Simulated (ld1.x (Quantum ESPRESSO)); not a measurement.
# Zr: generating and testing a TM potential

Aim: build the potential from the settings below, then test how well it stands in for the atom: other configurations, scattering, ghost states and the plane-wave cutoff that it needs.

The numbers are computed with ld1.x (Quantum ESPRESSO) 7.5 (PBEsol, fully relativistic, spin-unpolarised reference atom).

## 1. The atom and the settings

Typed settings, in words:

* element: zirconium (Zr, Z = 40)
* type: norm-conserving Troullier–Martins (Kleinman–Bylander form)
* frozen core: [Kr]
* valence charge: 4
* reference configuration: 4d2 5s1.5 5p0 (charge +0.5)
* partial waves: 5s (bound): rc 2.65 bohr; 5p (bound, empty): rc 2.75 bohr; 4d (bound): rc 2.45 bohr
* local potential: all-electron potential smoothed inside 2.30 bohr (lloc = -2)
* core correction: a·sin(br)/r model core inside 1.40 bohr

## 2. The generation run

The input, Zr.in:

```
 &input
   title='Zr', zed=40., rel=2, dft='PBESOL', iswitch=3,
   config='[Kr] 4d2 5s1.5 5p0', rel_dist='average',
   nld=5, rlderiv=3.00, eminld=-3.0, emaxld=5.0, deld=0.02
 /
 &inputp
   pseudotype=2, tm=.true., lloc=-2, rcloc=2.30,
   nlcc=.true., rcore=1.40,
   file_pseudopw='Zr.UPF', file_wfcaegen='ae.wfc', file_wfcncgen='nc.wfc', file_beta='beta', file_chi='chi'
 /
3
5S  1  0   1.50   0.00  2.65  2.65  0.0
5P  2  1   0.00   0.00  2.75  2.75  0.0
4D  3  2   2.00   0.00  2.45  2.45  0.0
 &test
   configts(1)='4d2 5s1.5 5p0'
 /
```

Started as:

```
$ ld1.x < Zr.in > Zr.out
```

The output, Zr.out (without the banner and most projector matrices):

```text
     Program LD1 v.7.5
     --------------------------- All-electron run ----------------------------

     Zr
     dirac relativistic calculation

     atomic number is 40.00
     dft =PBESOL   lsd =0 sic =0 latt =0  beta=0.20 tr2=1.0E-14
     Exchange-correlation= PBESOL
                           (   1   4  10   8   0   0   0)
     mesh =1225 r(mesh) = 100.59681 a.u. xmin = -7.00 dx = 0.01250
     1 Ry =  13.60569312 eV, c = 137.03599908

     n l j   nl                  e(Ry)          e(Ha)          e(eV)
     Spin orbit split results
     1 0 0.5 1S 1( 2.00)     -1308.9175      -654.4587    -17808.7297
     2 0 0.5 2S 1( 2.00)      -181.5422       -90.7711     -2470.0069
     2 1 0.5 2P 1( 2.00)      -166.2349       -83.1174     -2261.7408
     2 1 1.5 2P 1( 4.00)      -159.9309       -79.9654     -2175.9706
     3 0 0.5 3S 1( 2.00)       -29.9293       -14.9646      -407.2083
     3 1 0.5 3P 1( 2.00)       -24.2325       -12.1163      -329.7001
     3 1 1.5 3P 1( 4.00)       -23.2283       -11.6142      -316.0377
     4 0 0.5 4S 1( 2.00)        -4.2353        -2.1177       -57.6248
     4 1 0.5 4P 1( 2.00)        -2.7069        -1.3535       -36.8298
     4 1 1.5 4P 1( 4.00)        -2.5759        -1.2880       -35.0476
     3 2 1.5 3D 1( 4.00)       -13.1760        -6.5880      -179.2684
     3 2 2.5 3D 1( 6.00)       -12.9925        -6.4962      -176.7717
     4 2 1.5 4D 1( 0.80)        -0.4971        -0.2485        -6.7632
     4 2 2.5 4D 1( 1.20)        -0.4872        -0.2436        -6.6283
     5 0 0.5 5S 1( 1.50)        -0.5253        -0.2626        -7.1466
     5 1 0.5 5P 1( 0.00)        -0.2834        -0.1417        -3.8562
     5 1 1.5 5P 1( 0.00)        -0.2736        -0.1368        -3.7224
     Averaged results
     1 0     1S 1( 2.00)     -1308.9175      -654.4587    -17808.7297
     2 0     2S 1( 2.00)      -181.5422       -90.7711     -2470.0069
     2 1     2P 1( 6.00)      -162.0322       -81.0161     -2204.5607
     3 0     3S 1( 2.00)       -29.9293       -14.9646      -407.2083
     3 1     3P 1( 6.00)       -23.5631       -11.7815      -320.5918
     4 0     4S 1( 2.00)        -4.2353        -2.1177       -57.6248
     4 1     4P 1( 6.00)        -2.6196        -1.3098       -35.6416
     3 2     3D 1(10.00)       -13.0659        -6.5329      -177.7704
     4 2     4D 1( 2.00)        -0.4911        -0.2456        -6.6823
     5 0     5S 1( 1.50)        -0.5253        -0.2626        -7.1466
     5 1     5P 1( 0.00)        -0.2769        -0.1384        -3.7670

     final scf error:  1.7E-15 reached in  24 iterations

     Etot =   -7193.604922 Ry,   -3596.802461 Ha,  -97873.981023 eV

     Ekin =    7433.478867 Ry,    3716.739434 Ha,  101137.632303 eV
     Encl =  -17355.994996 Ry,   -8677.997498 Ha, -236140.341757 eV
     Eh   =    2952.759895 Ry,    1476.379947 Ha,   40174.344994 eV
     Exc  =    -223.848689 Ry,    -111.924344 Ha,   -3045.616563 eV

     normalization and overlap integrals

     s(1S/1S) =  1.000000  <r> =   0.0371  <r2> =    0.0019  r(max) =   0.0241
     s(2S/2S) =  1.000000  <r> =   0.1624  <r2> =    0.0311  r(max) =   0.1368
     s(2P/2P) =  1.000000  <r> =   0.1387  <r2> =    0.0236  r(max) =   0.1066
     s(2P/2P) =  1.000000  <r> =   0.1431  <r2> =    0.0250  r(max) =   0.1107
     s(3S/3S) =  1.000000  <r> =   0.4586  <r2> =    0.2413  r(max) =   0.4111
     s(3P/3P) =  1.000000  <r> =   0.4552  <r2> =    0.2418  r(max) =   0.3960
     s(3P/3P) =  1.000000  <r> =   0.4657  <r2> =    0.2528  r(max) =   0.4060
     s(4S/4S) =  1.000000  <r> =   1.2130  <r2> =    1.6698  r(max) =   1.0764
     s(4P/4P) =  1.000000  <r> =   1.3478  <r2> =    2.0865  r(max) =   1.1602
     s(4P/4P) =  1.000000  <r> =   1.3792  <r2> =    2.1851  r(max) =   1.1896
     s(3D/3D) =  1.000000  <r> =   0.4506  <r2> =    0.2458  r(max) =   0.3451
     s(3D/3D) =  1.000000  <r> =   0.4541  <r2> =    0.2495  r(max) =   0.3495
     s(4D/4D) =  1.000000  <r> =   2.1989  <r2> =    5.9511  r(max) =   1.5859
     s(4D/4D) =  1.000000  <r> =   2.2225  <r2> =    6.0821  r(max) =   1.6058
     s(5S/5S) =  1.000000  <r> =   3.5483  <r2> =   14.2679  r(max) =   3.0760
     s(5P/5P) =  1.000000  <r> =   4.5134  <r2> =   23.2744  r(max) =   3.8043
     s(5P/5P) =  1.000000  <r> =   4.6091  <r2> =   24.2643  r(max) =   3.9006

     ------------------------ End of All-electron run ------------------------

     --------------------- Generating NC pseudopotential ---------------------

      Generating local potential from pseudized AE potential:
      Matching radius rcloc =   2.3000
      Enforcing V''(0)=0 (lloc=-2)

      Local pseudo, rcloc= 2.307 Estimated cut-off energy=     6.10 Ry

      Computing core charge for nlcc:

       r > 1.42 : true rho core
       r < 1.42 : rho core = a sin(br)/r    a=   7.09  b=   1.73

      Integrated core pseudo-charge :   9.04

     Fully relativistic calculation: |psi|^2

     Wfc 5S LC norm =  0.99996887 SC norm =  0.00002889 missing  0.00000224

     Wfc 5P LC norm =  0.99998073 SC norm =  0.00001891 missing  0.00000036

     Wfc 5P LC norm =  0.99998143 SC norm =  0.00001522 missing  0.00000335

     Wfc 4D LC norm =  0.99991874 SC norm =  0.00008124 missing  0.00000003

     Wfc 4D LC norm =  0.99992028 SC norm =  0.00007713 missing  0.00000259

      Wfc   5S  rcut= 2.681  Using Troullier-Martins method

      Wfc   5P  rcut= 2.749  Using Troullier-Martins method

      Wfc   5P  rcut= 2.749  Using Troullier-Martins method

      Wfc   4D  rcut= 2.426  Using Troullier-Martins method

      Wfc   4D  rcut= 2.426  Using Troullier-Martins method

     ------------------- End of pseudopotential generation -------------------

     [... the all-electron block is printed once more ...]


     Computing logarithmic derivative in   2.98139
     Computing logarithmic derivative in   2.98139
     Computing the partial wave expansion
     R is outside the sphere for l=    0 j= 0.50
     R is outside the sphere for l=    1 j= 0.50
     R is outside the sphere for l=    1 j= 1.50
     R is outside the sphere for l=    2 j= 1.50
     R is outside the sphere for l=    2 j= 2.50

     ---------------------- Testing the pseudopotential ----------------------

     Zr
     dirac relativistic calculation

     atomic number is 40.00   valence charge is  4.00
     dft =PBESOL   lsd =0 sic =0 latt =0  beta=0.20 tr2=1.0E-14
     mesh =1225 r(mesh) = 100.59681 xmin = -7.00 dx = 0.01250

     n l  j  nl             e AE (Ry)       e PS (Ry)    De AE-PS (Ry)
     3 2 1.5 4D   1( 0.80)       -0.49709       -0.49709       -0.00000
     3 2 2.5 4D   1( 1.20)       -0.48717       -0.48718        0.00000
     1 0 0.5 5S   1( 1.50)       -0.52526       -0.52526        0.00000
     2 1 0.5 5P   1( 0.00)       -0.28343       -0.28342       -0.00000
     2 1 1.5 5P   1( 0.00)       -0.27359       -0.27359       -0.00000

     eps = 2.8E-16  iter =  6

     Etot =   -7193.604922 Ry,   -3596.802461 Ha,  -97873.981023 eV
     Etotps =   -15.914482 Ry,      -7.957241 Ha,    -216.527565 eV

     Ekin =       5.814595 Ry,       2.907298 Ha,      79.111597 eV
     Encl =     -11.444912 Ry,      -5.722456 Ha,    -155.715959 eV
     Ehrt =       3.980081 Ry,       1.990041 Ha,      54.151762 eV
     Ecxc =     -12.802595 Ry,      -6.401297 Ha,    -174.188178 eV
     (Ecc =     -10.395072 Ry,      -5.197536 Ha,    -141.432163 eV)
     Epseu=      -1.461652 Ry,      -0.730826 Ha,     -19.886786 eV

     ---------------------- End of pseudopotential test ----------------------
```

It took 1.8 s on 1 thread, shared host. This counts the later configuration tests of the new file too.

(Part 1 of 2 ends here.)
